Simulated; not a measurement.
# Ga31As33 (As on a Ga site in GaAs, 64 atoms): the cost of one run

Computed with an electronic-structure code (DFT PBE, scalar-relativistic, plane waves, PAW, and further levels as typed in the inputs, unless a step's input says otherwise).

**1. The structure to begin with**

The structure is cubic, space group P-43m (No. 215). The conventional cell has a = 11.307 Å, b = 11.307 Å, c = 11.307 Å, α = 90.00°, β = 90.00°, γ = 90.00°. As (site symmetry -43m) is surrounded by 4 As at 2.45 Å. Around Ga (site symmetry m) lie 4 As at 2.45 Å. Around Ga (site symmetry -42m) lie 4 As at 2.45 Å. Ga (site symmetry -43m) is surrounded by 4 As at 2.45 Å. Around As (site symmetry 3m) lie 1 As at 2.45 Å and 3 Ga at 2.45 Å. Around As (site symmetry m) lie 4 Ga at 2.45 Å. Only part of the 10 independent sites is listed.

The input asks for a charge of +1 e on the cell.

Coordinates:

```
CELL_PARAMETERS angstrom
11.30660 0.00000 0.00000
0.00000 11.30660 0.00000
0.00000 0.00000 11.30660
ATOMIC_POSITIONS crystal
As 0.00000 0.00000 0.00000
Ga 0.00000 0.25000 0.25000
Ga 0.25000 0.00000 0.25000
Ga 0.25000 0.25000 0.00000
Ga 0.00000 0.00000 0.50000
Ga 0.00000 0.25000 0.75000
Ga 0.25000 0.00000 0.75000
Ga 0.25000 0.25000 0.50000
Ga 0.00000 0.50000 0.00000
Ga 0.00000 0.75000 0.25000
Ga 0.25000 0.50000 0.25000
Ga 0.25000 0.75000 0.00000
Ga 0.00000 0.50000 0.50000
Ga 0.00000 0.75000 0.75000
Ga 0.25000 0.50000 0.75000
Ga 0.25000 0.75000 0.50000
Ga 0.50000 0.00000 0.00000
Ga 0.50000 0.25000 0.25000
Ga 0.75000 0.00000 0.25000
Ga 0.75000 0.25000 0.00000
Ga 0.50000 0.00000 0.50000
Ga 0.50000 0.25000 0.75000
Ga 0.75000 0.00000 0.75000
Ga 0.75000 0.25000 0.50000
Ga 0.50000 0.50000 0.00000
Ga 0.50000 0.75000 0.25000
Ga 0.75000 0.50000 0.25000
Ga 0.75000 0.75000 0.00000
Ga 0.50000 0.50000 0.50000
Ga 0.50000 0.75000 0.75000
Ga 0.75000 0.50000 0.75000
Ga 0.75000 0.75000 0.50000
As 0.12500 0.12500 0.12500
As 0.12500 0.37500 0.37500
As 0.37500 0.12500 0.37500
As 0.37500 0.37500 0.12500
As 0.12500 0.12500 0.62500
As 0.12500 0.37500 0.87500
As 0.37500 0.12500 0.87500
As 0.37500 0.37500 0.62500
As 0.12500 0.62500 0.12500
As 0.12500 0.87500 0.37500
As 0.37500 0.62500 0.37500
As 0.37500 0.87500 0.12500
As 0.12500 0.62500 0.62500
As 0.12500 0.87500 0.87500
As 0.37500 0.62500 0.87500
As 0.37500 0.87500 0.62500
As 0.62500 0.12500 0.12500
As 0.62500 0.37500 0.37500
As 0.87500 0.12500 0.37500
As 0.87500 0.37500 0.12500
As 0.62500 0.12500 0.62500
As 0.62500 0.37500 0.87500
As 0.87500 0.12500 0.87500
As 0.87500 0.37500 0.62500
As 0.62500 0.62500 0.12500
As 0.62500 0.87500 0.37500
As 0.87500 0.62500 0.37500
As 0.87500 0.87500 0.12500
As 0.62500 0.62500 0.62500
As 0.62500 0.87500 0.87500
As 0.87500 0.62500 0.87500
As 0.87500 0.87500 0.62500
```

**2. Relaxing the atoms: Ga31As33 defect cell, total moment held at 1 μB, charge +1**

Contents of input.yaml:

```yaml
crystal:
  lattice:
    - [11.3066, 0.0, 0.0]
    - [0.0, 11.3066, 0.0]
    - [0.0, 0.0, 11.3066]
  atoms:
    - { symbol: As, position: [0.0, 0.0, 0.0] }
    - { symbol: Ga, position: [0.0, 0.25, 0.25] }
    - { symbol: Ga, position: [0.25, 0.0, 0.25] }
    - { symbol: Ga, position: [0.25, 0.25, 0.0] }
    - { symbol: Ga, position: [0.0, 0.0, 0.5] }
    - { symbol: Ga, position: [0.0, 0.25, 0.75] }
    - { symbol: Ga, position: [0.25, 0.0, 0.75] }
    - { symbol: Ga, position: [0.25, 0.25, 0.5] }
    - { symbol: Ga, position: [0.0, 0.5, 0.0] }
    - { symbol: Ga, position: [0.0, 0.75, 0.25] }
    - { symbol: Ga, position: [0.25, 0.5, 0.25] }
    - { symbol: Ga, position: [0.25, 0.75, 0.0] }
    - { symbol: Ga, position: [0.0, 0.5, 0.5] }
    - { symbol: Ga, position: [0.0, 0.75, 0.75] }
    - { symbol: Ga, position: [0.25, 0.5, 0.75] }
    - { symbol: Ga, position: [0.25, 0.75, 0.5] }
    - { symbol: Ga, position: [0.5, 0.0, 0.0] }
    - { symbol: Ga, position: [0.5, 0.25, 0.25] }
    - { symbol: Ga, position: [0.75, 0.0, 0.25] }
    - { symbol: Ga, position: [0.75, 0.25, 0.0] }
    - { symbol: Ga, position: [0.5, 0.0, 0.5] }
    - { symbol: Ga, position: [0.5, 0.25, 0.75] }
    - { symbol: Ga, position: [0.75, 0.0, 0.75] }
    - { symbol: Ga, position: [0.75, 0.25, 0.5] }
    - { symbol: Ga, position: [0.5, 0.5, 0.0] }
    - { symbol: Ga, position: [0.5, 0.75, 0.25] }
    - { symbol: Ga, position: [0.75, 0.5, 0.25] }
    - { symbol: Ga, position: [0.75, 0.75, 0.0] }
    - { symbol: Ga, position: [0.5, 0.5, 0.5] }
    - { symbol: Ga, position: [0.5, 0.75, 0.75] }
    - { symbol: Ga, position: [0.75, 0.5, 0.75] }
    - { symbol: Ga, position: [0.75, 0.75, 0.5] }
    - { symbol: As, position: [0.125, 0.125, 0.125] }
    - { symbol: As, position: [0.125, 0.375, 0.375] }
    - { symbol: As, position: [0.375, 0.125, 0.375] }
    - { symbol: As, position: [0.375, 0.375, 0.125] }
    - { symbol: As, position: [0.125, 0.125, 0.625] }
    - { symbol: As, position: [0.125, 0.375, 0.875] }
    - { symbol: As, position: [0.375, 0.125, 0.875] }
    - { symbol: As, position: [0.375, 0.375, 0.625] }
    - { symbol: As, position: [0.125, 0.625, 0.125] }
    - { symbol: As, position: [0.125, 0.875, 0.375] }
    - { symbol: As, position: [0.375, 0.625, 0.375] }
    - { symbol: As, position: [0.375, 0.875, 0.125] }
    - { symbol: As, position: [0.125, 0.625, 0.625] }
    - { symbol: As, position: [0.125, 0.875, 0.875] }
    - { symbol: As, position: [0.375, 0.625, 0.875] }
    - { symbol: As, position: [0.375, 0.875, 0.625] }
    - { symbol: As, position: [0.625, 0.125, 0.125] }
    - { symbol: As, position: [0.625, 0.375, 0.375] }
    - { symbol: As, position: [0.875, 0.125, 0.375] }
    - { symbol: As, position: [0.875, 0.375, 0.125] }
    - { symbol: As, position: [0.625, 0.125, 0.625] }
    - { symbol: As, position: [0.625, 0.375, 0.875] }
    - { symbol: As, position: [0.875, 0.125, 0.875] }
    - { symbol: As, position: [0.875, 0.375, 0.625] }
    - { symbol: As, position: [0.625, 0.625, 0.125] }
    - { symbol: As, position: [0.625, 0.875, 0.375] }
    - { symbol: As, position: [0.875, 0.625, 0.375] }
    - { symbol: As, position: [0.875, 0.875, 0.125] }
    - { symbol: As, position: [0.625, 0.625, 0.625] }
    - { symbol: As, position: [0.625, 0.875, 0.875] }
    - { symbol: As, position: [0.875, 0.625, 0.875] }
    - { symbol: As, position: [0.875, 0.875, 0.625] }
total_charge: 1
scf:
  occupations: { method: gaussian, width: 0.02 }
output:
  forces: true
  stress: false
  eigenvalues: true
  charged_corrections: { epsilon: 12.9 }
kpoints:
  mp_grid: { grid: [2, 2, 2] }
relax:
  f_tol: 0.02
  max_steps: 60
magnetization:
  spin_polarized: true
  initial_magnetization: 1
  spin_locking: { lock_magnetization: hard }
```

The run is started by

```
$ dft run input.yaml --threads 16 --pin off --max-ram 112640MiB --backend cpu --events-out ev --progress --plain --runs-dir out
```

Q: Estimate wall time and peak memory on 16 threads of Intel Xeon at 2.50GHz (Skylake/Cascade Lake), shared host.

About 3.9 min, with a peak of 20 GiB.
